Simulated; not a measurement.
# As5S: what a guessed cell relaxes into, part 2 of 2

The task: take a trial cell of As5S to zero force and stress.

DFT PBE, scalar-relativistic, plane waves, PAW. Earlier steps stand in the parts before.

**4. Coarse relaxation, continued**

The end of the coarse run is made exact in the group found at a tolerance of 0.06 Å and reduced to its primitive cell.

input.yaml

```yaml
crystal:
  lattice:
    - [5.1386535733, 0.0, 0.0]
    - [-2.5693267866, 4.4502045357, 0.0]
    - [0.0, 0.0, 5.3957247166]
  atoms:
    - { symbol: As, position: [0.3333333333, 0.6666666667, 0.0] }
    - { symbol: As, position: [0.6666666667, 0.3333333333, 0.0] }
    - { symbol: As, position: [0.5, 0.0, 0.5] }
    - { symbol: As, position: [0.5, 0.5, 0.5] }
    - { symbol: As, position: [0.0, 0.5, 0.5] }
    - { symbol: S, position: [0.0, 0.0, 0.0] }
basis:
  ecutwfc: 420
kpoints:
  mp_grid: { grid: [6, 6, 4] }
hamiltonian:
  xc: pbe
scf:
  occupations: { method: gaussian, width: 0.1 }
  lower_state_search: "off"
output:
  forces: true
  stress: true
  eigenvalues: true
relax:
  adjacent_minimum: "off"
  f_tol: 0.04
  max_steps: 70
  cell: { stress_tol: 0.4 }
```

Started as:

```console
$ dft run input.yaml --threads 1 --pin off --max-ram 2560MiB --backend cpu --events-out ev --progress --plain --runs-dir out
```

The program printed (excerpt; [...] marks lines left out):

```text
[...]
relax step   5: F+E_penalty+E_count = -25179.37363998 eV  Δ(F+E_penalty+E_count) = -5.716e-5 eV  max|allowed force component| = 5.397e-18 eV/Å  Δτ_max = 0.0000 Å  P = -0.161 GPa  Ω = 123.047 Å³  stress off target by 1.90e-1 GPa  SCF on the basis re-selected at this cell (its energy is not [...]
SCF converged after 4 iterations
Free energy (F): -25179.373640 eV
[...]
E sigma→0 (E₀):  -25179.366669 eV
Entropy (-TS):   -0.013941 eV (-2.323 meV/atom)
Fermi energy:    10.073026 eV
[...]
--- Forces (eV/Å), atoms counted from 1 ---
  atom   1  As     0.00000000    -0.00000000     0.00000000
  atom   2  As    -0.00000000     0.00000000    -0.00000000
  atom   3  As    -0.00000000     0.00000000     0.00000000
  atom   4  As     0.00000000     0.00000000     0.00000000
  atom   5  As     0.00000000    -0.00000000     0.00000000
[...]
        0.000000       0.000000      -0.189919
  P = ⅓ Tr σ = -0.1612 GPa (-1.612 kbar)
--- Band table (eV; the first three rows and the last of 21) ---
[...]
--- Relaxed structure (4 steps of the walk, 4 accepted, 1 SCFs on fresh bases) ---
  F+E_penalty+E_count = -25179.37363998 eV   max|allowed force component| = 5.397e-18 eV/Å   (the final SCF, on the basis selected at the relaxed cell)
  cell:  # Å, volume = 123.0468 Å³
    - [5.258184696586819, -2.9538951181201485e-11, 0.0]
    - [-2.6290923482678283, 4.553721525049525, 0.0]
    - [0.0, 0.0, 5.138872667155739]
  atoms:
    - { symbol: As, position: [0.33333333333333337, 0.6666666666666667, 0.0] }
    - { symbol: As, position: [0.6666666666666667, 0.33333333333333326, 0.0] }
    - { symbol: As, position: [0.5, 0.0, 0.49999999999999994] }
    - { symbol: As, position: [0.5, 0.49999999999999994, 0.49999999999999994] }
    - { symbol: As, position: [-2.7755575615628914e-17, 0.4999999999999999, 0.49999999999999994] }
    - { symbol: S, position: [3.9205347468322143e-35, 7.919151310185892e-35, 0.0] }
```

Wall time 65 s (1 thread of AMD EPYC (Zen 3), shared host); peak memory 0.46 GiB.

**5. Final relaxation**

The end of the coarse run is made exact in the group found at a tolerance of 0.06 Å and reduced to its primitive cell.

input.yaml

```yaml
crystal:
  lattice:
    - [5.2581846966, 0.0, 0.0]
    - [-2.6290923483, 4.553721525, 0.0]
    - [0.0, 0.0, 5.1388726672]
  atoms:
    - { symbol: As, position: [0.3333333333, 0.6666666667, 0.0] }
    - { symbol: As, position: [0.6666666667, 0.3333333333, 0.0] }
    - { symbol: As, position: [0.5, 0.0, 0.5] }
    - { symbol: As, position: [0.5, 0.5, 0.5] }
    - { symbol: As, position: [0.0, 0.5, 0.5] }
    - { symbol: S, position: [0.0, 0.0, 0.0] }
basis:
  ecutwfc: 420
kpoints:
  mp_grid: { grid: [12, 12, 8] }
hamiltonian:
  xc: pbe
scf:
  occupations: { method: gaussian, width: 0.1 }
output:
  forces: true
  stress: true
  eigenvalues: true
relax:
  adjacent_minimum: "off"
  f_tol: 0.01
  max_steps: 80
  cell: { stress_tol: 0.05 }
```

Started as:

```console
$ dft run input.yaml --threads 1 --pin off --max-ram 2560MiB --backend cpu --events-out ev --progress --plain --runs-dir out
```

The program printed:

```text
Warning: RAYON_NUM_THREADS=1 ignored (pool sized by the plan → 1); use --threads N
[... 9 set-up lines as earlier in the session ...]
Crystal: 6 atoms, lattice volume = 123.047 Å³
Basis set: ecut = 420 eV, 2435 PW (Γ), exchange–correlation on 72×72×72 points (8 copies of the dense FFT grid, shifted against one another)
Bands: 49, of which v1, the nominal top of the filled ones, is band 41 counted from 1 (40 counted from 0)
[... 1 set-up line as earlier in the session ...]
Space group: P6/mmm (ITA 191), of the structure as read, at distance tolerance 5.0e-5 Å
k-points: 95 of 1152
[... 8 set-up lines as earlier in the session ...]
SCF iter   1: F=—  HF=-25179.402759 eV  |F-HF|=—  |Δ(HF+E_count)|=         —  Δρ=3.18e-3  dr2=2.34e-2  ethr=1.77e-3  ⟨swp⟩=6.8  Hψ=17221  notcnv=0  defer=1
preconditioner: auto → LDOS  [metal: Δε(μ)=0.009 eV  Ē_g=8.590 eV  σ=0.100 eV  W_gap=0.05  n_scr=28 (ndim 8)  ℏωp=18.6 eV  f_vac=0.016  D(μ)=3.95/eV (n_scr^D=26)  β→1.0]
SCF iter   2: F=—  HF=-25179.400402 eV  |F-HF|=—  |Δ(HF+E_count)|=   2.36e-3  Δρ=1.11e-3  dr2=1.31e-3  ethr=2.89e-5  ⟨swp⟩=2.0  Hψ=6638  notcnv=0  defer=20
SCF iter   3: F=—  HF=-25179.400157 eV  |F-HF|=—  |Δ(HF+E_count)|=   2.45e-4  Δρ=2.12e-4  dr2=1.03e-4  ethr=1.61e-6  ⟨swp⟩=2.0  Hψ=5901  notcnv=0  defer=20
SCF iter   4: F=—  HF=-25179.400157 eV  |F-HF|=—  |Δ(HF+E_count)|=   2.02e-7  Δρ=5.37e-5  dr2=7.76e-6  ethr=1.27e-7  ⟨swp⟩=2.0  Hψ=7366  notcnv=0  defer=20
SCF iter   5: F=—  HF=-25179.400175 eV  |F-HF|=—  |Δ(HF+E_count)|=   1.82e-5  Δρ=1.70e-5  dr2=4.16e-7  ethr=9.58e-9  ⟨swp⟩=2.0  Hψ=7415  notcnv=0  defer=20
SCF iter   6: F=-25179.400176 eV  HF=-25179.400176 eV  |F-HF|=1.01e-9  |Δ(HF+E_count)|=   3.07e-7  Δρ=3.41e-6  dr2=2.15e-8  ethr=1.23e-10  ⟨swp⟩=7.9  Hψ=19081  notcnv=0
SCF 1 converged in 6 iterations: F = -25179.400176 eV  dr2 = 2.15e-8
relax step   1: F+E_penalty+E_count = -25179.40017566 eV  Δ(F+E_penalty+E_count) = +0.000e0 eV  max|allowed force component| = 2.313e-17 eV/Å  Δτ_max = 0.0000 Å  P = -0.013 GPa  Ω = 123.047 Å³  (6 SCF iters, dr2 threshold 1.00e-7 eV, accepted)
Crystal: 6 atoms, lattice volume = 123.102 Å³
[... 2 set-up lines as earlier in the session ...]
iter 1 solved again at ethr=3.45e-8 eV; its pass at ethr=3.10e-3 eV (dr2=2.80e-5 eV) is discarded
SCF iter   1: F=—  HF=-25179.400453 eV  |F-HF|=—  |Δ(HF+E_count)|=         —  Δρ=1.48e-4  dr2=2.80e-5  ethr=3.45e-8  ⟨swp⟩=3.0  Hψ=20252  notcnv=0
preconditioner: auto → LDOS  [metal: Δε(μ)=0.009 eV  Ē_g=8.584 eV  σ=0.100 eV  W_gap=0.05  n_scr=28 (ndim 8)  ℏωp=18.6 eV  f_vac=0.016  D(μ)=3.98/eV (n_scr^D=26)  β→1.0]
SCF iter   2: F=—  HF=-25179.400469 eV  |F-HF|=—  |Δ(HF+E_count)|=   1.62e-5  Δρ=3.79e-5  dr2=2.38e-6  ethr=3.45e-8  ⟨swp⟩=2.0  Hψ=6130  notcnv=0
SCF iter   3: F=—  HF=-25179.400469 eV  |F-HF|=—  |Δ(HF+E_count)|=   1.22e-7  Δρ=8.96e-6  dr2=1.02e-7  ethr=2.94e-9  ⟨swp⟩=2.0  Hψ=6142  notcnv=0
SCF iter   4: F=-25179.400469 eV  HF=-25179.400469 eV  |F-HF|=3.57e-8  |Δ(HF+E_count)|=   1.55e-9  Δρ=2.74e-6  dr2=2.16e-8  ethr=9.46e-11  ⟨swp⟩=4.7  Hψ=17794  notcnv=0
SCF 2 converged in 4 iterations: F = -25179.400469 eV  dr2 = 2.16e-8
relax step   2: F+E_penalty+E_count = -25179.40046886 eV  Δ(F+E_penalty+E_count) = -2.932e-4 eV  max|allowed force component| = 1.388e-17 eV/Å  Δτ_max = 0.0000 Å  P = -0.021 GPa  Ω = 123.102 Å³  energy of the carried Pulay correction = -7.288e-6 eV  (4 SCF iters, dr2 threshold 7.66e-8 eV, accepted)
Crystal: 6 atoms, lattice volume = 123.031 Å³
Basis set: ecut = 420 eV, 2411 PW (Γ), exchange–correlation on 72×72×72 points (8 copies of the dense FFT grid, shifted against one another)
iter 1 solved again at ethr=3.09e-8 eV; its pass at ethr=3.10e-3 eV (dr2=2.50e-5 eV) is discarded
SCF iter   1: F=—  HF=-25179.400549 eV  |F-HF|=—  |Δ(HF+E_count)|=         —  Δρ=1.50e-4  dr2=2.65e-5  ethr=3.09e-8  ⟨swp⟩=3.0  Hψ=20304  notcnv=0
preconditioner: auto → LDOS  [metal: Δε(μ)=0.007 eV  Ē_g=8.590 eV  σ=0.100 eV  W_gap=0.04  n_scr=28 (ndim 8)  ℏωp=18.6 eV  f_vac=0.016  D(μ)=3.99/eV (n_scr^D=26)  β→1.0]
SCF iter   2: F=—  HF=-25179.400566 eV  |F-HF|=—  |Δ(HF+E_count)|=   1.74e-5  Δρ=3.86e-5  dr2=2.60e-6  ethr=3.09e-8  ⟨swp⟩=2.0  Hψ=6144  notcnv=0
SCF iter   3: F=—  HF=-25179.400565 eV  |F-HF|=—  |Δ(HF+E_count)|=   1.11e-6  Δρ=9.55e-6  dr2=8.58e-8  ethr=3.20e-9  ⟨swp⟩=2.5  Hψ=7218  notcnv=0
SCF iter   4: F=—  HF=-25179.400565 eV  |F-HF|=—  |Δ(HF+E_count)|=   6.17e-9  Δρ=3.39e-6  dr2=2.63e-8  ethr=1.74e-11  ⟨swp⟩=5.3  Hψ=17908  notcnv=0
SCF iter   5: F=-25179.400565 eV  HF=-25179.400565 eV  |F-HF|=6.91e-11  |Δ(HF+E_count)|=   1.67e-8  Δρ=6.52e-7  dr2=7.62e-10  ethr=1.74e-11  ⟨swp⟩=4.0  Hψ=16625  notcnv=0
SCF 3 converged in 5 iterations: F = -25179.400565 eV  dr2 = 7.62e-10
relax step   3: F+E_penalty+E_count = -25179.40056496 eV  Δ(F+E_penalty+E_count) = -9.610e-5 eV  max|allowed force component| = 3.701e-17 eV/Å  Δτ_max = 0.0000 Å  P = +0.046 GPa  Ω = 123.031 Å³  energy of the carried Pulay correction = +1.244e-6 eV  (5 SCF iters, dr2 threshold 1.41e-8 eV, accepted)
Crystal: 6 atoms, lattice volume = 123.187 Å³
iter 1 solved again at ethr=7.09e-9 eV; its pass at ethr=3.10e-3 eV (dr2=5.75e-6 eV) is discarded
SCF iter   1: F=—  HF=-25179.400525 eV  |F-HF|=—  |Δ(HF+E_count)|=         —  Δρ=3.59e-5  dr2=4.96e-6  ethr=7.09e-9  ⟨swp⟩=2.1  Hψ=19443  notcnv=0
preconditioner: auto → LDOS  [metal: Δε(μ)=0.009 eV  Ē_g=8.583 eV  σ=0.100 eV  W_gap=0.05  n_scr=28 (ndim 8)  ℏωp=18.6 eV  f_vac=0.016  D(μ)=4.00/eV (n_scr^D=26)  β→1.0]
SCF iter   2: F=—  HF=-25179.400546 eV  |F-HF|=—  |Δ(HF+E_count)|=   2.08e-5  Δρ=1.25e-5  dr2=1.55e-7  ethr=6.12e-9  ⟨swp⟩=2.0  Hψ=5996  notcnv=0
SCF iter   3: F=—  HF=-25179.400546 eV  |F-HF|=—  |Δ(HF+E_count)|=   2.45e-8  Δρ=3.68e-6  dr2=5.24e-8  ethr=8.18e-12  ⟨swp⟩=5.9  Hψ=19965  notcnv=0
SCF iter   4: F=—  HF=-25179.400546 eV  |F-HF|=—  |Δ(HF+E_count)|=   2.52e-8  Δρ=1.73e-6  dr2=7.93e-9  ethr=6.47e-11  ⟨swp⟩=2.0  Hψ=8447  notcnv=0
SCF iter   5: F=-25179.400546 eV  HF=-25179.400546 eV  |F-HF|=1.46e-10  |Δ(HF+E_count)|=   1.76e-9  Δρ=3.63e-7  dr2=3.36e-10  ethr=8.18e-12  ⟨swp⟩=4.0  Hψ=13988  notcnv=0
SCF 4 converged in 5 iterations: F = -25179.400546 eV  dr2 = 3.36e-10
relax step   4: F+E_penalty+E_count = -25179.40054569 eV  Δ(F+E_penalty+E_count) = +1.927e-5 eV  max|allowed force component| = 4.163e-17 eV/Å  Δτ_max = 0.0000 Å  P = -0.041 GPa  Ω = 123.187 Å³  energy of the carried Pulay correction = -1.844e-5 eV  (5 SCF iters, dr2 threshold 6.63e-9 eV, accepted)
[... 1 set-up line as earlier in the session ...]
iter 1 solved again at ethr=2.27e-8 eV; its pass at ethr=3.10e-3 eV (dr2=1.84e-5 eV) is discarded
SCF iter   1: F=—  HF=-25179.400541 eV  |F-HF|=—  |Δ(HF+E_count)|=         —  Δρ=4.38e-6  dr2=1.84e-9  ethr=2.27e-8  ⟨swp⟩=3.1  Hψ=27422  notcnv=0
preconditioner: auto → LDOS  [metal: Δε(μ)=0.008 eV  Ē_g=8.583 eV  σ=0.100 eV  W_gap=0.04  n_scr=28 (ndim 8)  ℏωp=18.6 eV  f_vac=0.016  D(μ)=4.00/eV (n_scr^D=26)  β→1.0]
SCF iter   2: F=—  HF=-25179.400563 eV  |F-HF|=—  |Δ(HF+E_count)|=   2.17e-5  Δρ=1.46e-6  dr2=1.69e-9  ethr=2.28e-12  ⟨swp⟩=3.0  Hψ=10036  notcnv=0
SCF iter   3: F=—  HF=-25179.400563 eV  |F-HF|=—  |Δ(HF+E_count)|=   1.63e-9  Δρ=4.67e-7  dr2=1.00e-10  ethr=2.08e-12  ⟨swp⟩=2.0  Hψ=8478  notcnv=0
SCF iter   4: F=-25179.400563 eV  HF=-25179.400563 eV  |F-HF|=5.09e-11  |Δ(HF+E_count)|=  9.39e-10  Δρ=1.48e-7  dr2=3.63e-11  ethr=1.00e-12  ⟨swp⟩=4.9  Hψ=17742  notcnv=0
SCF 5 converged in 4 iterations: F = -25179.400563 eV  dr2 = 3.63e-11
relax step   5: F+E_penalty+E_count = -25179.40056305 eV  Δ(F+E_penalty+E_count) = -1.736e-5 eV  max|allowed force component| = 4.626e-17 eV/Å  Δτ_max = 0.0000 Å  P = -0.041 GPa  Ω = 123.187 Å³  stress off target by 4.88e-2 GPa  SCF on the basis re-selected at this cell (its energy is not comparable with the rows above)  (4 SCF iters)
basis re-selected at this cell: Δ(F+E_penalty+E_count) = -1.736e-5 eV, ΔP = +0.000 GPa vs the last step (what re-selecting the basis moved, of the pressure what is left beyond the Pulay correction that the steps carried, after the strain that the cell walked since its last selection, with what the two solves' SCF thresholds leave and, on support functions, any second-order correction that the steps lacked; it is no measure of the basis error at this ecutwfc). This SCF's stress stands 4.88e-2 GPa from its target on what of the cell is left free (relax.cell.stress_tol is 5.00e-2 GPa) and its largest allowed force component is 4.63e-17 eV/Å (relax.f_tol is 1.00e-2 eV/Å): within both
SCF converged after 4 iterations
Free energy (F): -25179.400563 eV
Harris-Foulkes:  -25179.400563 eV  (|F-HF|=5.09e-11)
Internal energy: -25179.380576 eV  (E = F + TS)
E sigma→0 (E₀):  -25179.390569 eV
Entropy (-TS):   -0.019987 eV (-3.331 meV/atom)
Fermi energy:    10.164885 eV
--- Per-component energies (eV) ---
  E_band       = -1179.021868
  E_kinetic    = 612.864883
  E_local      = -8968.427925  (includes V_loc(G=0)·N_el)
  E_nonlocal   = -3325.691276
  E_hartree    = 4909.837941
  E_xc         = -491.114293
  E_vxc        = -480.590181  (∫ρ·V_xc dr)
  E_paw        = -9771.079444  (= ΣΔE_a)
  E_vpaw       = 1163.147013  (= ΣTr[D̂ρ^β])
  E_aug_tail   = 0.000040  (compensation charges beyond the density's cutoff)
  E_ewald      = -8145.770502
  E_smearing   = -0.019987  (= −TS)
  E_closure    = -0.000000  (closes the sum)
  Σ components = -25179.400563   (vs F -25179.400563, Δ=0.00e0)
--- Forces (eV/Å), atoms counted from 1 ---
  atom   1  As     0.00000000     0.00000000     0.00000000
  atom   2  As    -0.00000000    -0.00000000     0.00000000
  atom   3  As     0.00000000     0.00000000     0.00000000
  atom   4  As    -0.00000000     0.00000000     0.00000000
  atom   5  As    -0.00000000    -0.00000000     0.00000000
  atom   6  S      0.00000000     0.00000000     0.00000000
  max |Σ_I F_I| component: 4.63e-18 eV/Å
--- Stress (GPa, compression-positive) ---
       -0.037354      -0.000000       0.000000
       -0.000000      -0.037354       0.000000
        0.000000       0.000000      -0.048829
  P = ⅓ Tr σ = -0.0412 GPa (-0.412 kbar)
--- Band table (eV; the first three rows and the last of 95) ---
  k-point 0: bands = ["-26.3788", "-26.3788", "-26.3695", "-26.3683", "-26.3683", "-26.3682", "-26.3682", "-26.3630", "-26.3630", "-26.3573", "-26.0852", "-26.0493", "-26.0493", "-26.0361", "-25.9950", "-25.9950", "-25.9791", "-25.9649", "-25.9649", "-25.9537", "-25.9528", "-25.9528", "-25.9464", "-25.9464", "-25.8997", "-4.8680", "-1.7861", "0.2202", "0.3511", "1.1745", "1.1745", "3.5728", "4.3437", "5.5477", "5.5477", "7.6286", "7.6286", "8.1871", "8.1871", "8.7163", "9.3710", "9.7972", "9.7972", "13.7778", "13.7778", "14.0881", "15.0302", "15.4937", "15.4937"]
  k-point 1: bands = ["-26.3788", "-26.3788", "-26.3695", "-26.3683", "-26.3683", "-26.3683", "-26.3683", "-26.3629", "-26.3629", "-26.3576", "-26.0852", "-26.0493", "-26.0493", "-26.0358", "-25.9951", "-25.9951", "-25.9792", "-25.9649", "-25.9649", "-25.9537", "-25.9527", "-25.9527", "-25.9464", "-25.9464", "-25.8997", "-4.7960", "-1.9517", "0.2088", "0.2835", "1.2046", "1.2046", "4.0512", "4.0628", "5.6168", "5.6168", "7.2146", "7.2146", "8.0312", "8.0312", "9.1390", "9.2824", "10.3714", "10.3714", "13.7353", "13.7353", "14.1487", "14.3906", "15.8131", "15.8657"]
  k-point 2: bands = ["-26.3788", "-26.3788", "-26.3693", "-26.3686", "-26.3686", "-26.3683", "-26.3683", "-26.3626", "-26.3626", "-26.3582", "-26.0852", "-26.0493", "-26.0493", "-26.0351", "-25.9954", "-25.9954", "-25.9793", "-25.9649", "-25.9649", "-25.9537", "-25.9525", "-25.9525", "-25.9464", "-25.9464", "-25.8997", "-4.5861", "-2.3930", "0.0039", "0.4596", "1.2813", "1.2813", "3.4671", "5.2064", "5.8203", "5.8203", "6.5517", "6.5517", "7.6334", "7.6334", "9.0836", "10.1379", "11.4876", "11.4876", "12.4992", "13.6899", "13.6899", "14.9217", "15.8301", "16.8185"]
  k-point 94: bands = ["-26.3849", "-26.3768", "-26.3768", "-26.3695", "-26.3656", "-26.3656", "-26.3621", "-26.3618", "-26.3606", "-26.3606", "-26.0354", "-26.0354", "-26.0218", "-26.0120", "-26.0120", "-25.9877", "-25.9777", "-25.9730", "-25.9682", "-25.9682", "-25.9624", "-25.9624", "-25.9528", "-25.9528", "-25.9480", "-2.4439", "-2.4439", "-1.6521", "-1.2547", "-1.2547", "0.6630", "6.1195", "7.0668", "7.0668", "7.1330", "7.1330", "7.4754", "9.5835", "9.5835", "10.1928", "10.1928", "10.3267", "11.9246", "11.9246", "12.6225", "12.6225", "12.6412", "12.7178", "12.9613"]
--- Relaxed structure (4 steps of the walk, 4 accepted, 1 SCFs on fresh bases) ---
  F+E_penalty+E_count = -25179.40056305 eV   max|allowed force component| = 4.626e-17 eV/Å   (the final SCF, on the basis selected at the relaxed cell)
  cell:  # Å, volume = 123.1867 Å³
    - [5.249841806536008, 0.0, 0.0]
    - [-2.624920903268004, 4.546496370309773, 0.0]
    - [0.0, 0.0, 5.161083841280883]
  atoms:
    - { symbol: As, position: [0.33333333333333326, 0.6666666666666667, 0.0] }
    - { symbol: As, position: [0.6666666666666669, 0.3333333333333333, 0.0] }
    - { symbol: As, position: [0.5, 2.819741293999532e-35, 0.5] }
    - { symbol: As, position: [0.5, 0.5000000000000001, 0.5] }
    - { symbol: As, position: [5.551115123125783e-17, 0.5000000000000001, 0.5] }
    - { symbol: S, position: [2.5060695522696073e-35, 1.629202980182702e-35, 0.0] }
```

It took 4.5 min on 1 thread of AMD EPYC (Zen 3), shared host; peak memory 0.69 GiB.

Step by step:

| step | energy from step 1 (eV/cell) | largest force component (eV/Å) | pressure (GPa) | volume (Å³) |
| --- | --- | --- | --- | --- |
| 1 | 0.0000 | 0.0000 | -0.01 | 123.05 |
| 2 | -0.0003 | 0.0000 | -0.02 | 123.10 |
| 3 | -0.0004 | 0.0000 | 0.05 | 123.03 |
| 4 | -0.0004 | 0.0000 | -0.04 | 123.19 |
| 5 | -0.0004 | 0.0000 | -0.04 | 123.19 |

Step 1 is the start. Step 5 repeats the geometry before it on a plane-wave basis chosen anew for that cell, so its energy need not be comparable with the rows above.

|  | before | after | change |
| --- | --- | --- | --- |
| a (Å) | 5.258 | 5.250 | -0.2 % |
| b (Å) | 5.258 | 5.250 | -0.2 % |
| c (Å) | 5.139 | 5.161 | +0.4 % |
| volume (Å³/atom) | 20.51 | 20.53 | +0.1 % |
| shortest distance (Å) | 2.629 | 2.625 | -0.2 % |
| space group (0.01 Å) | P6/mmm | P6/mmm | same |

Forces and stress were held to the start's 24 operations: a distortion of lower symmetry was not tested.

**6. Outcome**

What follows sums up all 2 parts. Changes of volume or cell count from the first structure of part 1.

| quantity | value |
| --- | --- |
| symmetry at the end (tolerance 0.05 Å) | space group P6/mmm (No. 191) |
| conventional cell | a = 5.250 Å, b = 5.250 Å, c = 5.161 Å, α = 90.00°, β = 90.00°, γ = 120.00° |
| volume | 20.53 Å³/atom |
| energy over the elements | +0.56 eV/atom |
| gap on the mesh | none (metal) |

**Reading.** The space group P6/mmm (No. 191) is kept, and the volume per atom shrinks by 16.7 % from the first guess. With a positive formation energy it can't be a ground state. No finished test with a distortion of lower symmetry is shown, so the end may be a saddle point. Spin polarisation is off in the runs that give these values; a magnetic solution could lie lower.
